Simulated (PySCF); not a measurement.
# C3H7CuN2Si (Cu(IH)(SiH3)): the cost of one run

Programs: PySCF 2.14.0, with density-fitted response routines of our own. Each step states its level of theory. These are calculated values for one molecule in the gas phase, unless marked as measured. Atoms are numbered from 0 throughout.

## (1) The molecule as given

14 atoms, charge 0, multiplicity 1; geometry from: GFN2-xTB. The atoms were then displaced at random by about 0.03 Å, so the start is not that level's minimum.

Bonds of the start (Å): Cu0–C1 1.94, Cu0–Si10 2.31, C1–N2 1.31, C1–N5 1.36, N2–C3 1.35, N2–H6 1.08, C3–C4 1.44, C3–H7 1.03, C4–N5 1.35, C4–H8 1.15, N5–H9 0.99, Si10–H11 1.53, Si10–H12 1.58, Si10–H13 1.48.

## (2) Relaxing the molecule at PBE0-D3(BJ)/def2-SVP

Job settings and geometry (Å):

```
{"job": {"xc": "PBE0", "basis": "def2-SVP", "d3": "d3bj", "grid": 1, "maxiter": 40, "shake": 0.03, "kind": "geom"}, "charge": 0, "multiplicity": 1}
Cu     0.062540    -0.060570    -1.346930
C     -0.021920    -0.009610     0.589510
N      0.914770    -0.422410     1.401030
C      0.713930    -0.272660     2.729370
C     -0.642540     0.222640     2.710820
N     -1.000680     0.420620     1.423940
H      1.887250    -0.787560     1.108650
H      1.303850    -0.541620     3.532750
H     -1.286960     0.520130     3.610940
H     -1.878030     0.770920     1.143050
Si    -0.012510     0.013600    -3.656340
H      1.294720     0.364950    -4.376070
H     -0.990810     0.968640    -4.443060
H     -0.363030    -1.230890    -4.384460
```

On the command line:

```
> OMP_NUM_THREADS=1 python probes_run.py task.json out
```

This one command runs all jobs of the session in turn.

**Question.** How long does this first job take on 1 thread of Intel Xeon at 2.50GHz, shared host, and how much memory does it need?

About 4 min, with a peak of 0.63 GiB.
